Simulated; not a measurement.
# CaO: from a guess to a relaxed structure

The task: take a trial cell of CaO to zero force and stress.

Computed with an electronic-structure code (DFT PBE, scalar-relativistic, plane waves, PAW, unless a step's input says otherwise).

## (1) The structure to begin with

The structure is hexagonal, space group P-6m2 (No. 187). The conventional cell has a = 4.444 Å, b = 4.444 Å, c = 14.000 Å, α = 90.00°, β = 90.00°, γ = 120.00°. Ca (site symmetry -6m2) is surrounded by 3 O at 2.57 Å. Around O (site symmetry -6m2) lie 3 Ca at 2.57 Å.

Coordinates:

```cif
data_structure
_symmetry_space_group_name_H-M 'P-6m2'
_symmetry_Int_Tables_number 187
_cell_length_a 4.4440
_cell_length_b 4.4440
_cell_length_c 14.0000
_cell_angle_alpha 90.000
_cell_angle_beta 90.000
_cell_angle_gamma 120.000
_cell_volume 239.44
loop_
_atom_site_label
_atom_site_type_symbol
_atom_site_symmetry_multiplicity
_atom_site_Wyckoff_symbol
_atom_site_fract_x
_atom_site_fract_y
_atom_site_fract_z
_atom_site_occupancy
Ca1 Ca 1 b 0.00000 0.00000 0.50000 1
O1 O 1 d 0.33333 0.66667 0.50000 1
```

The cell is invented: random sheet by layer group and Wyckoff sites. The dimensions are guesses.

It is a sheet, periodic along a and b, with vacuum along c; volumes and pressures of the box carry no meaning, and space groups named for it are those of the box.

## (2) A first look at the guess

The input, input.yaml:

```yaml
crystal:
  lattice:
    - [4.443956, 0.0, 0.0]
    - [-2.221978, 3.848579, 0.0]
    - [0.0, 0.0, 14.0]
  atoms:
    - { symbol: Ca, position: [0.0, 0.0, 0.5] }
    - { symbol: O, position: [0.33333333, 0.66666667, 0.5] }
  periodic: [true, true, false]
basis:
  ecutwfc: 420
kpoints:
  mp_grid: { grid: [6, 6, 1] }
hamiltonian:
  xc: pbe
scf:
  occupations: { method: gaussian, width: 0.1 }
  lower_state_search: "off"
output:
  forces: true
  stress: true
  eigenvalues: true
```

Launch:

```
dft run input.yaml --threads 1 --pin off --max-ram 2048MiB --backend cpu --events-out ev --progress --plain --runs-dir out
```

The log of the run, cut to the lines that bear on the results:

```text
Warning: crystal.periodic: the lattice vector that does not repeat stood 0.000° off the slab's normal, 14.000 Å along it as the deck builds it. The run solves the slab on a vector along the normal, 23.800 Å long, with every atom where it was (on the deck's vector they left 14.00 Å outside [...]
Warning: RAYON_NUM_THREADS=1 ignored (pool sized by the plan → 1); use --threads N
[...]
Pseudopotentials: kind: paw
Pseudopotential: Ca, paw, valence charge 10, recommended cutoff 420 eV (normal), Ca.paw
Pseudopotential: O, paw, valence charge 6, recommended cutoff 420 eV (normal), O.paw
Functional definition: PBE
[...]
Crystal: 2 atoms, lattice volume = 407.049 Å³
Basis set: ecut = 420 eV, 7993 PW (Γ), exchange–correlation on 60×60×320 points (8 copies of the dense FFT grid, shifted against one another)
[...]
SCF iter   7: F=-2385.236994 eV  HF=-2385.236994 eV  |F-HF|=6.28e-9  |Δ(HF+E_count)|=   4.22e-7  Δρ=1.88e-6  dr2=9.79e-9  ethr=6.25e-10  ⟨swp⟩=11.7  Hψ=539  notcnv=0
[...]
SCF converged after 7 iterations
Free energy (F): -2385.236994 eV
[...]
E sigma→0 (E₀):  -2385.236994 eV
Fermi energy:    -3.164248 eV
[...]
--- Forces (eV/Å), atoms counted from 1 ---
  atom   1  Ca     0.00000000    -0.00000000     0.00000000
  atom   2  O     -0.00000000     0.00000000     0.00000000
[...]
--- 2D stress c σ (N/m, compression-positive) ---
       -6.713718       0.000000       0.000000
        0.000000      -6.713718       0.000000
        0.000000       0.000000       0.000000
  P = ½ c Tr σ = -6.7137 N/m
--- Band table (eV; the first three rows and the last of 7) ---
  k-point 0: bands = ["-44.4387", "-25.6312", "-25.2719", "-25.2719", "-18.5210", "-4.6391", "-4.6391", "-4.2229", "-2.1877", "-0.6316 (-0.6337°)", "0.0596", "0.4583"]
[...]
  ° read free of the cell's end (the report's vacuum.weakly_bound_levels)
```

It took 3.9 s on 1 thread of Arm Neoverse V1, shared host; peak memory 0.4 GiB.

The probe gives largest force 0.00 eV/Å, gap on this mesh 1.96 eV. A cheap, loose relaxation comes first.

(Continued in part 2 of 3.)
